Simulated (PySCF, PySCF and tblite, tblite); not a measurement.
# 2-cyclohexen-1-amine (C6H11N): a scan of pyramidal angle, part 4 of 4

PySCF and tblite. Atoms count from 0.

### 16 Couplings, coordinate held at -43.5: B3LYP/pcJ-1+6-31G*

The job: settings as JSON, then the geometry in Å.

```
{"job": {"kind": "j", "xc": "B3LYP", "basis": {"default": "6-31G*", "H": "pcJ-1", "N": "pcJ-1"}, "nuclei": ["H", "N"], "every": 2, "pop": false}, "charge": 0, "multiplicity": 1}
N     -2.222537     1.049241     0.341796
C     -0.995056     0.600421    -0.340137
C      0.165380     1.416435     0.155173
C      1.379436     0.927845     0.341893
C      1.755048    -0.496935     0.070657
C      0.677790    -1.214810    -0.738863
C     -0.700543    -0.895071    -0.171223
H     -2.078358     0.776694     1.316586
H     -2.932793     0.375265     0.050013
H     -1.141251     0.818997    -1.408782
H     -0.066280     2.450105     0.364402
H      2.171239     1.560792     0.719275
H      2.710279    -0.529518    -0.459798
H      1.905033    -1.007547     1.028688
H      0.719277    -0.879938    -1.777685
H      0.854830    -2.292304    -0.725001
H     -0.721806    -1.147854     0.893540
H     -1.467485    -1.489007    -0.676124
```

Standard output:

```text
coarse grid: 14400 points
cycle   1  E = -289.9751233397  dE =  8.141e-01  |g| = 5.302e-01  |ddm| = 3.489e+00
cycle   2  E = -289.9462166888  dE =  2.891e-02  |g| = 6.470e-01  |ddm| = 1.130e+00
cycle   3  E = -290.0495642953  dE = -1.033e-01  |g| = 5.042e-02  |ddm| = 6.382e-01
cycle   4  E = -290.0499366016  dE = -3.723e-04  |g| = 2.634e-02  |ddm| = 6.708e-02
cycle   5  E = -290.0500769152  dE = -1.403e-04  |g| = 1.136e-02  |ddm| = 3.305e-02
cycle   6  E = -290.0501076141  dE = -3.070e-05  |g| = 2.945e-03  |ddm| = 1.203e-02
cycle   7  E = -290.0501097272  dE = -2.113e-06  |g| = 5.360e-04  |ddm| = 2.907e-03
final grid: 137336 points
cycle   8  E = -290.0094556216  dE = -5.453e-05  |g| = 7.268e-03  |ddm| = 2.784e-02
cycle   9  E = -290.0094478209  dE =  7.801e-06  |g| = 9.140e-03  |ddm| = 1.583e-02
cycle  10  E = -290.0094695508  dE = -2.173e-05  |g| = 6.408e-04  |ddm| = 9.273e-03
cycle  11  E = -290.0094695975  dE = -4.669e-08  |g| = 4.704e-04  |ddm| = 1.018e-03
cycle  12  E = -290.0094696530  dE = -5.555e-08  |g| = 8.370e-05  |ddm| = 4.576e-04
cycle  13  E = -290.0094696546  dE = -1.571e-09  |g| = 3.030e-05  |ddm| = 9.913e-05
cycle  14  E = -290.0094696548  dE = -2.033e-10  |g| = 5.279e-06  |ddm| = 2.775e-05
converged SCF energy = -290.0094696548

Indirect spin-spin couplings (Hz)
  i      j    bonds     total        FC       PSO       DSO        SD
  0 N    7 H    1    -54.061   -50.654    -3.027    -0.263    -0.116
  0 N    8 H    1    -54.044   -50.597    -3.079    -0.250    -0.117
  0 N    9 H    2     -2.937    -2.898    -0.091     0.041     0.012
  0 N   10 H    3     -2.462    -2.457     0.036    -0.060     0.018
  0 N   11 H    4      0.571     0.528    -0.089     0.119     0.012
  0 N   12 H    5     -0.306    -0.352    -0.081     0.130    -0.002
  0 N   13 H    5     -1.370    -1.407    -0.051     0.082     0.006
  0 N   16 H    3     -0.510    -0.588     0.027     0.001     0.050
  0 N   17 H    3     -0.073    -0.137    -0.005     0.037     0.032
  7 H    8 H    2    -15.027   -15.882     4.027    -3.171         -
  7 H    9 H    3     15.775    16.265     2.949    -3.440         -
  7 H   10 H    4     -0.157    -0.221     0.044     0.019         -
  7 H   12 H    6     -0.410    -0.058     0.744    -1.096         -
  7 H   13 H    6     -0.197    -0.103    -0.089    -0.005         -
  7 H   14 H    5     -0.309     0.018     0.966    -1.294         -
  7 H   15 H    5     -0.351    -0.071     0.672    -0.953         -
  7 H   17 H    4     -0.441    -0.252     0.473    -0.662         -
  8 H    9 H    3      2.595     2.617     0.416    -0.438         -
  8 H   12 H    6     -0.176     0.153     0.931    -1.260         -
  8 H   14 H    5     -0.186     0.004     0.533    -0.723         -
  8 H   15 H    5     -0.205     0.049     0.613    -0.867         -
  8 H   16 H    4     -0.241    -0.212    -0.139     0.110         -
  9 H   10 H    3      2.144     2.367     0.587    -0.810         -
  9 H   11 H    4     -3.829    -3.260     0.995    -1.564         -
  9 H   12 H    5      3.003     3.313     0.587    -0.897         -
  9 H   13 H    5      5.547     6.045     1.053    -1.551         -
  9 H   14 H    4      0.200    -0.292    -1.202     1.694         -
  9 H   15 H    4     -1.003    -0.590     0.910    -1.323         -
  9 H   16 H    3      9.541    10.410     1.723    -2.592         -
  9 H   17 H    3      5.297     5.222    -0.066     0.141         -
 10 H   11 H    3     11.505    11.935     0.000    -0.430         -
 10 H   12 H    4     -2.530    -1.944     1.064    -1.650         -
 10 H   13 H    4     -4.216    -3.633     1.017    -1.600         -
 10 H   14 H    5     -0.319     0.118     0.767    -1.204         -
 10 H   15 H    5     -0.364     0.232     1.208    -1.803         -
 10 H   16 H    4     -0.837    -0.418     0.859    -1.279         -
 10 H   17 H    4      0.994     1.541     1.319    -1.865         -
 11 H   12 H    3      6.046     6.025     0.250    -0.229         -
 11 H   13 H    3      2.698     2.899     0.610    -0.811         -
 11 H   14 H    4     -0.961    -0.497     0.898    -1.361         -
 11 H   15 H    4      0.541     1.064     1.254    -1.777         -
 11 H   16 H    5     -0.185     0.235     0.698    -1.118         -
 11 H   17 H    5     -0.281     0.317     1.207    -1.805         -
 12 H   13 H    2    -18.729   -18.491     1.840    -2.079         -
 12 H   14 H    3      5.655     5.585    -0.026     0.095         -
 12 H   15 H    3      1.649     1.847     0.500    -0.698         -
 12 H   16 H    4     -0.614    -0.127     1.112    -1.600         -
 12 H   17 H    4      0.630     1.126     1.226    -1.721         -
 13 H   14 H    3     11.646    12.507     1.792    -2.654         -
 13 H   15 H    3      5.968     5.894     0.027     0.047         -
 13 H   17 H    4     -0.954    -0.523     0.947    -1.377         -
 14 H   15 H    2    -13.454   -13.137     1.778    -2.096         -
 14 H   16 H    3     13.082    13.962     1.779    -2.658         -
 14 H   17 H    3      2.433     2.521     0.275    -0.362         -
 15 H   16 H    3      2.469     2.577     0.274    -0.381         -
 15 H   17 H    3      4.942     4.967     0.089    -0.114         -
 16 H   17 H    2    -12.223   -11.958     1.602    -1.867         -
```

It took 45 s on 1 thread of Intel Xeon Platinum 8488C, shared host; peak memory 0.97 GiB.

In short: HOMO -6.48 eV, LUMO 0.51 eV; dipole 1.86 D.

### 17 Couplings, coordinate held at 26.2: B3LYP/pcJ-1+6-31G*

The job: settings as JSON, then the geometry in Å.

```
{"job": {"kind": "j", "xc": "B3LYP", "basis": {"default": "6-31G*", "H": "pcJ-1", "N": "pcJ-1"}, "nuclei": ["H", "N"], "every": 2, "pop": false}, "charge": 0, "multiplicity": 1}
N     -2.291532     0.718446     0.343635
C     -1.042454     0.463951    -0.340092
C      0.087053     1.357269     0.119272
C      1.327276     0.941728     0.311229
C      1.777555    -0.464004     0.060913
C      0.737199    -1.250546    -0.732298
C     -0.652410    -1.003900    -0.158080
H     -2.281609     0.513889     1.330615
H     -2.737154     1.594771     0.125757
H     -1.227227     0.658438    -1.406940
H     -0.186361     2.386811     0.313383
H      2.086692     1.623046     0.673164
H      2.732000    -0.452629    -0.472121
H      1.956204    -0.952091     1.025354
H      0.754264    -0.926993    -1.775075
H      0.974740    -2.315809    -0.705194
H     -0.653790    -1.238115     0.908840
H     -1.394238    -1.637770    -0.644204
```

Standard output:

```text
coarse grid: 14400 points
cycle   1  E = -289.9716193374  dE =  8.425e-01  |g| = 5.470e-01  |ddm| = 3.507e+00
cycle   2  E = -289.9389723202  dE =  3.265e-02  |g| = 6.740e-01  |ddm| = 1.193e+00
cycle   3  E = -290.0496951144  dE = -1.107e-01  |g| = 4.963e-02  |ddm| = 6.793e-01
cycle   4  E = -290.0501252950  dE = -4.302e-04  |g| = 2.200e-02  |ddm| = 6.966e-02
cycle   5  E = -290.0502274749  dE = -1.022e-04  |g| = 8.596e-03  |ddm| = 2.781e-02
cycle   6  E = -290.0502438716  dE = -1.640e-05  |g| = 2.412e-03  |ddm| = 9.891e-03
cycle   7  E = -290.0502452705  dE = -1.399e-06  |g| = 6.119e-04  |ddm| = 2.576e-03
final grid: 137336 points
cycle   8  E = -290.0095243634  dE = -5.572e-05  |g| = 7.208e-03  |ddm| = 2.996e-02
cycle   9  E = -290.0095163585  dE =  8.005e-06  |g| = 9.147e-03  |ddm| = 1.596e-02
cycle  10  E = -290.0095379586  dE = -2.160e-05  |g| = 7.107e-04  |ddm| = 9.359e-03
cycle  11  E = -290.0095380257  dE = -6.713e-08  |g| = 4.905e-04  |ddm| = 1.077e-03
cycle  12  E = -290.0095380873  dE = -6.156e-08  |g| = 8.091e-05  |ddm| = 4.819e-04
cycle  13  E = -290.0095380888  dE = -1.518e-09  |g| = 2.505e-05  |ddm| = 9.901e-05
cycle  14  E = -290.0095380890  dE = -1.484e-10  |g| = 3.444e-06  |ddm| = 2.489e-05
converged SCF energy = -290.0095380890

Indirect spin-spin couplings (Hz)
  i      j    bonds     total        FC       PSO       DSO        SD
  0 N    7 H    1    -79.303   -75.798    -2.863    -0.307    -0.335
  0 N    8 H    1    -79.931   -76.359    -2.928    -0.291    -0.352
  0 N    9 H    2     -2.342    -2.291    -0.097     0.040     0.006
  0 N   10 H    3     -1.335    -1.377     0.043    -0.007     0.006
  0 N   11 H    4      0.296     0.267    -0.074     0.125    -0.021
  0 N   13 H    5     -0.504    -0.541    -0.047     0.076     0.008
  0 N   14 H    4      0.223     0.183    -0.042     0.098    -0.017
  0 N   15 H    4     -0.703    -0.741    -0.084     0.123    -0.001
  0 N   16 H    3     -2.838    -2.761    -0.055    -0.044     0.022
  0 N   17 H    3     -0.594    -0.648     0.061    -0.015     0.007
  7 H    8 H    2     -0.336    -1.460     6.243    -5.120         -
  7 H    9 H    3     15.388    15.771     3.222    -3.606         -
  7 H   10 H    4     -0.260    -0.220     0.303    -0.343         -
  7 H   11 H    5     -0.242     0.065     0.524    -0.831         -
  7 H   12 H    6     -0.417    -0.075     0.792    -1.134         -
  7 H   13 H    6     -0.221    -0.125     0.017    -0.114         -
  7 H   14 H    5     -0.235     0.070     1.056    -1.362         -
  7 H   15 H    5     -0.311    -0.055     0.727    -0.983         -
  7 H   16 H    4      0.208    -0.189    -1.511     1.909         -
  7 H   17 H    4     -0.293    -0.171     0.559    -0.680         -
  8 H    9 H    3      3.584     3.508     0.371    -0.295         -
  8 H   11 H    5     -0.281     0.024     0.765    -1.070         -
  8 H   12 H    6     -0.337    -0.026     0.932    -1.243         -
  8 H   13 H    6     -0.377    -0.129     0.942    -1.190         -
  8 H   14 H    5     -0.329    -0.139     0.892    -1.083         -
  8 H   15 H    5      0.355     0.644     1.211    -1.500         -
  8 H   17 H    4     -0.529    -0.378     1.597    -1.748         -
  9 H   10 H    3      1.889     2.096     0.595    -0.802         -
  9 H   11 H    4     -3.126    -2.565     1.005    -1.567         -
  9 H   12 H    5      2.456     2.771     0.603    -0.918         -
  9 H   13 H    5      4.673     5.168     1.054    -1.550         -
  9 H   14 H    4      0.206    -0.273    -1.174     1.652         -
  9 H   15 H    4     -0.880    -0.464     0.906    -1.322         -
  9 H   16 H    3     10.333    11.205     1.736    -2.608         -
  9 H   17 H    3      5.351     5.262    -0.101     0.190         -
 10 H   11 H    3     11.272    11.703    -0.038    -0.393         -
 10 H   12 H    4     -2.540    -1.957     1.058    -1.641         -
 10 H   13 H    4     -4.096    -3.514     1.014    -1.597         -
 10 H   14 H    5     -0.316     0.115     0.758    -1.190         -
 10 H   15 H    5     -0.375     0.220     1.206    -1.800         -
 10 H   16 H    4     -0.839    -0.413     0.852    -1.278         -
 10 H   17 H    4      0.902     1.440     1.328    -1.866         -
 11 H   12 H    3      6.044     6.021     0.243    -0.220         -
 11 H   13 H    3      2.683     2.887     0.614    -0.818         -
 11 H   14 H    4     -0.962    -0.499     0.896    -1.359         -
 11 H   15 H    4      0.608     1.130     1.255    -1.777         -
 11 H   16 H    5     -0.174     0.244     0.696    -1.115         -
 11 H   17 H    5     -0.285     0.307     1.217    -1.810         -
 12 H   13 H    2    -18.587   -18.349     1.842    -2.080         -
 12 H   14 H    3      5.524     5.456    -0.019     0.086         -
 12 H   15 H    3      1.691     1.887     0.497    -0.693         -
 12 H   16 H    4     -0.613    -0.128     1.112    -1.597         -
 12 H   17 H    4      0.812     1.308     1.236    -1.731         -
 13 H   14 H    3     11.510    12.372     1.796    -2.658         -
 13 H   15 H    3      5.927     5.849     0.028     0.050         -
 13 H   17 H    4     -0.951    -0.523     0.958    -1.386         -
 14 H   15 H    2    -13.316   -12.997     1.780    -2.099         -
 14 H   16 H    3     13.168    14.045     1.786    -2.663         -
 14 H   17 H    3      2.384     2.482     0.290    -0.388         -
 15 H   16 H    3      2.473     2.579     0.282    -0.388         -
 15 H   17 H    3      5.008     5.045     0.111    -0.148         -
 16 H   17 H    2    -12.988   -12.711     1.604    -1.880         -
```

It took 45 s on 1 thread of Intel Xeon Platinum 8488C, shared host; peak memory 0.97 GiB.

In short: HOMO -5.98 eV, LUMO 0.69 eV; dipole 0.79 D.

### 18 Couplings, coordinate held at -26.2: B3LYP/pcJ-1+6-31G*

The job: settings as JSON, then the geometry in Å.

```
{"job": {"kind": "j", "xc": "B3LYP", "basis": {"default": "6-31G*", "H": "pcJ-1", "N": "pcJ-1"}, "nuclei": ["H", "N"], "every": 2, "pop": false}, "charge": 0, "multiplicity": 1}
N     -2.200784     0.971568     0.371057
C     -1.004237     0.557131    -0.325072
C      0.149380     1.387934     0.161462
C      1.373975     0.921894     0.336459
C      1.771603    -0.496892     0.066833
C      0.710566    -1.226953    -0.752422
C     -0.673912    -0.940735    -0.183858
H     -2.132007     0.957104     1.376416
H     -3.061344     0.578109     0.026554
H     -1.171283     0.781894    -1.389410
H     -0.093544     2.418659     0.373531
H      2.157933     1.570140     0.705025
H      2.732318    -0.516737    -0.454208
H      1.916652    -1.007746     1.025434
H      0.749354    -0.880942    -1.787772
H      0.907465    -2.301361    -0.749444
H     -0.696392    -1.209535     0.875913
H     -1.430546    -1.535667    -0.701415
```

Standard output:

```text
coarse grid: 14400 points
cycle   1  E = -289.9724462094  dE =  8.402e-01  |g| = 5.448e-01  |ddm| = 3.508e+00
cycle   2  E = -289.9399207692  dE =  3.253e-02  |g| = 6.715e-01  |ddm| = 1.160e+00
cycle   3  E = -290.0499220149  dE = -1.100e-01  |g| = 4.850e-02  |ddm| = 6.592e-01
cycle   4  E = -290.0502609313  dE = -3.389e-04  |g| = 2.704e-02  |ddm| = 7.066e-02
cycle   5  E = -290.0504123089  dE = -1.514e-04  |g| = 1.170e-02  |ddm| = 3.428e-02
cycle   6  E = -290.0504454622  dE = -3.315e-05  |g| = 2.855e-03  |ddm| = 1.233e-02
cycle   7  E = -290.0504474601  dE = -1.998e-06  |g| = 4.538e-04  |ddm| = 2.799e-03
final grid: 137336 points
cycle   8  E = -290.0099918534  dE = -5.378e-05  |g| = 7.132e-03  |ddm| = 2.681e-02
cycle   9  E = -290.0099847358  dE =  7.118e-06  |g| = 8.922e-03  |ddm| = 1.533e-02
cycle  10  E = -290.0100051570  dE = -2.042e-05  |g| = 5.010e-04  |ddm| = 8.881e-03
cycle  11  E = -290.0100051818  dE = -2.486e-08  |g| = 3.817e-04  |ddm| = 8.609e-04
cycle  12  E = -290.0100052182  dE = -3.638e-08  |g| = 8.900e-05  |ddm| = 4.001e-04
cycle  13  E = -290.0100052201  dE = -1.898e-09  |g| = 2.379e-05  |ddm| = 9.897e-05
cycle  14  E = -290.0100052203  dE = -1.401e-10  |g| = 3.537e-06  |ddm| = 2.492e-05
converged SCF energy = -290.0100052203

Indirect spin-spin couplings (Hz)
  i      j    bonds     total        FC       PSO       DSO        SD
  0 N    7 H    1    -79.851   -76.333    -2.871    -0.308    -0.339
  0 N    8 H    1    -79.746   -76.186    -2.925    -0.293    -0.343
  0 N    9 H    2     -1.037    -1.012    -0.072     0.039     0.008
  0 N   10 H    3     -2.860    -2.858     0.035    -0.055     0.018
  0 N   11 H    4      0.755     0.718    -0.091     0.119     0.009
  0 N   12 H    5     -0.402    -0.452    -0.078     0.129    -0.001
  0 N   13 H    5     -1.768    -1.805    -0.045     0.077     0.005
  0 N   16 H    3     -0.978    -1.032     0.053    -0.017     0.018
  0 N   17 H    3     -0.246    -0.291     0.009     0.027     0.010
  7 H    8 H    2     -0.184    -1.295     6.238    -5.127         -
  7 H    9 H    3     15.110    15.497     3.205    -3.592         -
  7 H   11 H    5     -0.187     0.089     0.440    -0.717         -
  7 H   12 H    6     -0.374    -0.031     0.780    -1.123         -
  7 H   13 H    6     -0.151    -0.042     0.035    -0.145         -
  7 H   14 H    5     -0.186     0.124     1.061    -1.371         -
  7 H   15 H    5     -0.387    -0.099     0.795    -1.082         -
  7 H   17 H    4     -0.359    -0.147     0.938    -1.150         -
  8 H    9 H    3      3.226     3.195     0.471    -0.440         -
  8 H   13 H    6      0.161     0.383     0.853    -1.076         -
  8 H   14 H    5     -0.181     0.000     0.651    -0.831         -
  8 H   15 H    5     -0.348    -0.092     0.762    -1.018         -
  8 H   16 H    4     -0.259    -0.168     0.506    -0.597         -
  9 H   10 H    3      2.234     2.452     0.578    -0.796         -
  9 H   11 H    4     -3.955    -3.389     0.994    -1.559         -
  9 H   12 H    5      3.022     3.338     0.607    -0.924         -
  9 H   13 H    5      5.766     6.259     1.052    -1.545         -
  9 H   14 H    4      0.151    -0.328    -1.163     1.641         -
  9 H   15 H    4     -1.062    -0.654     0.910    -1.318         -
  9 H   16 H    3      9.286    10.140     1.718    -2.572         -
  9 H   17 H    3      5.581     5.478    -0.098     0.201         -
 10 H   11 H    3     11.505    11.928    -0.014    -0.410         -
 10 H   12 H    4     -2.404    -1.820     1.066    -1.650         -
 10 H   13 H    4     -4.278    -3.698     1.013    -1.593         -
 10 H   14 H    5     -0.311     0.122     0.760    -1.193         -
 10 H   15 H    5     -0.343     0.249     1.209    -1.801         -
 10 H   16 H    4     -0.826    -0.408     0.879    -1.298         -
 10 H   17 H    4      0.888     1.429     1.321    -1.863         -
 11 H   12 H    3      6.192     6.163     0.237    -0.208         -
 11 H   13 H    3      2.640     2.853     0.631    -0.844         -
 11 H   14 H    4     -0.954    -0.497     0.885    -1.342         -
 11 H   15 H    4      0.561     1.084     1.255    -1.778         -
 11 H   16 H    5     -0.199     0.227     0.713    -1.138         -
 11 H   17 H    5     -0.270     0.327     1.207    -1.804         -
 12 H   13 H    2    -18.552   -18.311     1.844    -2.084         -
 12 H   14 H    3      5.480     5.417    -0.011     0.074         -
 12 H   15 H    3      1.767     1.959     0.489    -0.681         -
 12 H   16 H    4     -0.622    -0.137     1.112    -1.597         -
 12 H   17 H    4      0.749     1.243     1.230    -1.725         -
 13 H   14 H    3     11.596    12.458     1.798    -2.661         -
 13 H   15 H    3      5.762     5.692     0.038     0.033         -
 13 H   17 H    4     -0.954    -0.522     0.953    -1.386         -
 14 H   15 H    2    -13.404   -13.093     1.779    -2.090         -
 14 H   16 H    3     13.322    14.202     1.785    -2.665         -
 14 H   17 H    3      2.479     2.562     0.277    -0.360         -
 15 H   16 H    3      2.536     2.643     0.278    -0.384         -
 15 H   17 H    3      4.871     4.903     0.105    -0.136         -
 16 H   17 H    2    -12.550   -12.281     1.623    -1.892         -
```

Wall time 45 s (1 thread of Intel Xeon Platinum 8488C, shared host); peak memory 0.97 GiB.

In short: HOMO -5.92 eV, LUMO 0.55 eV; dipole 1.11 D.

### 19 The scan in numbers

The job: settings as JSON, then the geometry in Å.

```
{"job": {"smiles": "NC1C=CCCC1", "charge": 0, "mult": 1, "motion": "pyramidal angle", "what": "nitrogen", "atoms": [0], "drives": [{"terms": [["t", [8, 1, 7, 0], 0.3333333333333333], ["t", [1, 7, 8, 0], 0.3333333333333333], ["t", [7, 8, 1, 0], 0.3333333333333333]], "values": [-1.3, -1, -0.7, -0.35, 0, 0.35, 0.7, 1, 1.3], "scaled": true}], "study": "scan", "seed": 877, "jobs": [{"kind": "nmr", "xc": "PBE0", "basis": "pcSseg-1", "every": 1}, {"kind": "j", "xc": "B3LYP", "basis": {"default": "6-31G*", "H": "pcJ-1", "N": "pcJ-1"}, "nuclei": ["H", "N"], "every": 2}], "xc": "PBE0", "basis": "pcSseg-1", "kind": "scan"}, "charge": 0, "multiplicity": 1}
N     -2.210143     1.012874     0.353406
C     -0.999439     0.578031    -0.332029
C      0.157226     1.401869     0.159052
C      1.376644     0.924264     0.338999
C      1.763332    -0.497662     0.069279
C      0.693799    -1.222998    -0.743261
C     -0.687326    -0.918861    -0.175036
H     -2.113014     0.865663     1.353298
H     -3.006993     0.470336     0.037057
H     -1.156432     0.798915    -1.398538
H     -0.080047     2.434277     0.369120
H      2.164903     1.564936     0.711041
H      2.720707    -0.523844    -0.457449
H      1.912306    -1.007111     1.027943
H      0.733557    -0.883993    -1.780736
H      0.880596    -2.298941    -0.732840
H     -0.708256    -1.177763     0.887722
H     -1.450181    -1.513676    -0.684473
```

Standard output:

```text
coordinate    xTB      DFT (kcal/mol)
    43.50    1.821    1.104
    35.70    0.143    0.109
    26.20    1.443    1.468
    13.60    4.344    3.937
    -0.10    5.772    5.059
   -13.60    4.128    3.745
   -26.20    1.266    1.316
   -35.70    0.000    0.000
   -43.50    1.709    1.038
```

Shieldings (ppm) of atoms that vary much, hydrogens weighed ten times:

```
coordinate (°)  DFT energy (kcal/mol)     N0     C6    C2     H8    H10
          43.5                   1.10  205.1  151.7  43.1  30.96  26.02
          35.7                   0.11  212.3  151.5  42.3  30.82  25.95
          26.2                   1.47  222.6  150.9  41.3  30.73  25.87
          13.6                   3.94  234.1  149.5  40.2  30.59  25.78
          -0.1                   5.06  239.2  144.9  41.3  30.44  25.69
         -13.6                   3.75  233.2  144.2  43.7  30.75  25.68
         -26.2                   1.32  221.5  144.5  44.8  30.82  25.64
         -35.7                   0.00  211.0  144.7  45.2  30.84  25.60
         -43.5                   1.04  204.1  144.9  45.3  30.90  25.57
```

Couplings (Hz) that vary most among those listed at every point:

```
coordinate (°)   N0–H8  N0–H7  H7–H8  N0–H9  H8–H9  H7–H9
          43.5   -54.1  -53.7  -15.1   -4.3    2.6   15.9
          26.2   -79.9  -79.3   -0.3   -2.3    3.6   15.4
          -0.1  -101.8  -98.5   10.7    1.4    8.1   12.9
         -26.2   -79.7  -79.9   -0.2   -1.0    3.2   15.1
         -43.5   -54.0  -54.1  -15.0   -2.9    2.6   15.8
```

### 20 Outcome

What follows sums up all 4 parts.

| quantity | value |
| --- | --- |
| energy range along the scan | DFT 5.06, xTB 5.77 kcal/mol |
| range of σ(N0) | 204.1 to 239.2 ppm |

The coupling N0–H8 swings from -101.8 to -54.0 Hz along the coordinate. The DFT energy changes by 5.06 kcal/mol over the points computed, against kT of 0.59 kcal/mol at 298 K.
